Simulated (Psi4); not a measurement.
**GeClF (SMILES [F][Ge][Cl]) at revPBE/def2-TZVP**

Aim: the vertical ionisation energy of GeClF at revPBE/def2-TZVP, from 2 runs. 

The results are computed with Psi4 1.11.

### Step 1. The structure to begin with

The species is GeClF (3 atoms), meant as a singlet with charge 0. SMILES: `[F][Ge][Cl]`. The shape is that of a PBE0-D4/def2-TZVP optimisation.

Bond lengths: F1–Ge2 1.748 Å, Ge2–Cl3 2.180 Å. Angles: F1–Ge2–Cl3 98.3°.

### Step 2. A single-point energy at revPBE/def2-TZVP

Contents of clfge.in:

```
memory 2.2 GB

molecule geom {
  0 1
  F      0.110400     1.418700     0.206200
  Ge    -0.762800     0.035600    -0.410300
  Cl     0.641600    -1.519100     0.191000
  symmetry c1
}

set basis def2-TZVP
set reference rks
set puream true
set e_convergence 1e-09
set d_convergence 1e-08
set scf_type pk
set dft_radial_points 99
set dft_spherical_points 590

E, wfn = energy('revpbe', return_wfn=True)
```

The run is started by

```bash
$ psi4 clfge.in clfge.out -n 1
```

clfge.out:

```text
[...]
  Running in c1 symmetry.
[...]
  Nuclear repulsion =  246.377351934708940
[...]
  Multiplicity = 1
[...]
  Nalpha       = 29
  Nbeta        = 29
[...]
    Number of basis functions: 116
[...]
   @RKS iter   1: -2635.38058190719084   -1.79981e+00   2.68783e-02 ADIIS/DIIS
[...]
   @RKS iter  13: -2636.91499317861189   -2.31921e-11   6.72698e-09 DIIS
[...]
    Orbital Energies [Eh]
    ---------------------
    Doubly Occupied:
       1A   -397.139830     2A   -100.670854     3A    -49.219830
       4A    -43.826921     5A    -43.824815     6A    -43.823852
       7A    -24.251082     8A     -9.173079     9A     -6.986637
      10A     -6.983554    11A     -6.981547    12A     -6.024797
      13A     -4.242451    14A     -4.236844    15A     -4.233560
      16A     -1.154356    17A     -1.143088    18A     -1.142969
      19A     -1.140540    20A     -1.136241    21A     -1.047082
      22A     -0.745105    23A     -0.485484    24A     -0.378453
      25A     -0.363866    26A     -0.357330    27A     -0.299614
      28A     -0.289259    29A     -0.263944
[...]
  @RKS Final Energy: -2636.91499317861189
   => Energetics <=
    Nuclear Repulsion Energy =            246.3773519347089405
    One-Electron Energy =               -4160.6009381000330904
    Two-Electron Energy =                1394.8028900169738336
    DFT Exchange-Correlation Energy =    -117.4942970302613929
    Empirical Dispersion Energy =           0.0000000000000000
    VV10 Nonlocal Energy =                  0.0000000000000000
    Total Energy =                      -2636.9149931786118941
[...]
 Multipole Moments:
 ------------------------------------------------------------------------------------
     Multipole            Electronic (a.u.)      Nuclear  (a.u.)        Total (a.u.)
 ------------------------------------------------------------------------------------
 L = 1.  Multiply by 2.5417464519 to convert [e a0] to [Debye]
 Dipole X            :         -4.8613629            4.0496531           -0.8117098
 Dipole Y            :          2.3028831           -2.3583850           -0.0555018
 Dipole Z            :         -0.0000000            0.0000000           -0.0000000
 Magnitude           :                                                    0.8136051
[...]
```

It took 19 s on 1 thread of Intel Xeon Platinum 8259CL at 2.50GHz (Skylake/Cascade Lake), shared host; peak memory 0.72 GiB.

### Step 3. The doublet cation: energy and gradient at U-revPBE/def2-TZVP

Contents of clfge.xyz:

```xyz
3
ClFGe
F      0.110400     1.418700     0.206200
Ge    -0.762800     0.035600    -0.410300
Cl     0.641600    -1.519100     0.191000
```

Contents of calc.py:

```python
import psi4

psi4.set_memory('2200 MB')
psi4.set_num_threads(1)
psi4.set_output_file('psi4.out', False)

with open('clfge.xyz') as f:
    atoms = ''.join(f.readlines()[2:])
molecule = psi4.geometry('1 2\n' + atoms + 'symmetry c1')

psi4.set_options({
    'reference': 'uks',
    'puream': True,
    'e_convergence': 1e-09,
    'd_convergence': 1e-08,
    'scf_type': 'pk',
    'dft_radial_points': 99,
    'dft_spherical_points': 590,
    'maxiter': 100,
})

e_tot, wfn = psi4.gradient('revpbe/def2-TZVP', molecule=molecule, return_wfn=True)
psi4.oeprop(wfn, 'QUADRUPOLE', 'LOWDIN_CHARGES', 'MAYER_INDICES', title='REVPBE')
print('gradient / Eh bohr^-1')
print(e_tot.np.round(6))
print(f'energy = {wfn.energy():.10f} Eh')
for k, v in sorted(psi4.core.scalar_variables().items()):
    print(f'{k:45s} {v:18.10f}')
```

The run is started by

```bash
$ python calc.py
```

psi4.out, shortened:

```text
[...]
  Running in c1 symmetry.
[...]
  Nuclear repulsion =  246.377351934708940
[...]
  Multiplicity = 2
[...]
  Nalpha       = 29
  Nbeta        = 28
[...]
    Number of basis functions: 116
[...]
   @UKS iter   1: -2634.87115317162397   -1.29038e+00   2.70430e-02 DIIS/ADIIS
[...]
   @UKS iter  17: -2636.52789266623586   -8.18545e-12   6.64486e-09 DIIS
[...]
   @S^2 Observed:                7.538593910E-01
[...]
  @UKS Final Energy: -2636.52789266623586
   => Energetics <=
    Nuclear Repulsion Energy =            246.3773519347089405
    One-Electron Energy =               -4144.0508532587837180
    Two-Electron Energy =                1378.3091266475701104
    DFT Exchange-Correlation Energy =    -117.1635179897312469
    Empirical Dispersion Energy =           0.0000000000000000
    VV10 Nonlocal Energy =                  0.0000000000000000
    Total Energy =                      -2636.5278926662358572
  UHF NO Occupations:
  HONO-2 :   27  A 1.9997995
  HONO-1 :   28  A 1.9986604
[...]
  -Total Gradient:
     Atom            X                  Y                   Z
    ------   -----------------  -----------------  -----------------
       1        0.016689695647     0.001210723931     0.000000000000
       2       -0.030012824025    -0.001999985920     0.000000000000
       3        0.013282044695     0.000854014277    -0.000000000000
[...]
 Multipole Moments:
 ------------------------------------------------------------------------------------
     Multipole            Electronic (a.u.)      Nuclear  (a.u.)        Total (a.u.)
 ------------------------------------------------------------------------------------
 L = 1.  Multiply by 2.5417464519 to convert [e a0] to [Debye]
 Dipole X            :         -4.9541046            4.0496531           -0.9044515
 Dipole Y            :          1.9777246           -2.3583850           -0.3806603
 Dipole Z            :         -0.0000000            0.0000000           -0.0000000
 Magnitude           :                                                    0.9812924
 L = 2.  Multiply by 1.3450342976 to convert [e a0^2] to [Debye ang]
 Quadrupole XX       :       -118.2869142           99.7587349          -18.5281793
 Quadrupole XY       :         63.4537041          -66.3360576           -2.8823535
[...]
```

The script printed:

```text
gradient / Eh bohr^-1
[[ 0.01669   0.001211  0.      ]
 [-0.030013 -0.002     0.      ]
 [ 0.013282  0.000854 -0.      ]]
energy = -2636.5278926662 Eh
CURRENT ENERGY                                  -2636.5278926662
CURRENT REFERENCE ENERGY                        -2636.5278926662
DD SOLVATION ENERGY                                 0.0000000000
DFT FUNCTIONAL TOTAL ENERGY                     -2636.5278926662
DFT TOTAL ENERGY                                -2636.5278926662
DFT VV10 ENERGY                                     0.0000000000
DFT XC ENERGY                                    -117.1635179897
GRID ELECTRONS ALPHA                               29.0000004507
GRID ELECTRONS BETA                                28.0000004725
GRID ELECTRONS TOTAL                               57.0000009231
NUCLEAR REPULSION ENERGY                          246.3773519347
ONE-ELECTRON ENERGY                             -4144.0508532588
PCM POLARIZATION ENERGY                             0.0000000000
PE ENERGY                                           0.0000000000
SCF ITERATION ENERGY                            -2636.5278926662
SCF ITERATIONS                                     17.0000000000
SCF TOTAL ENERGY                                -2636.5278926662
TWO-ELECTRON ENERGY                              1378.3091266476
XC GRID RADIAL POINTS                              99.0000000000
XC GRID SPHERICAL POINTS                          590.0000000000
XC GRID TOTAL POINTS                           164052.0000000000
```

Wall time 45 s (1 thread of Intel Xeon Platinum 8259CL at 2.50GHz (Skylake/Cascade Lake), shared host); peak memory 0.73 GiB.

### Step 4. What came out

At revPBE/def2-TZVP:

| quantity | value |
| --- | --- |
| singlet GeClF: total energy | -2636.91499 Eh |
| singlet GeClF: dipole moment | 2.07 D |
| singlet GeClF: HOMO energy | -7.18 eV |
| singlet GeClF: LUMO energy | -3.49 eV |
| singlet GeClF: HOMO–LUMO gap | 3.69 eV |
| doublet cation: total energy | -2636.52789 Eh |
| doublet cation: HOMO energy (highest over α and β) | -14.67 eV |
| doublet cation: LUMO energy (lowest over α and β) | -13.89 eV |
| doublet cation: ⟨S²⟩ | 0.754 |
| doublet cation: largest force on an atom | 1.547 eV/Å |
| vertical ionisation energy (to the doublet cation) | 10.534 eV |

What this shows: Removing an electron at fixed nuclei costs 10.53 eV (1016 kJ/mol). The negative HOMO energy of the first species, 7.18 eV, lies 3.35 eV below that difference.
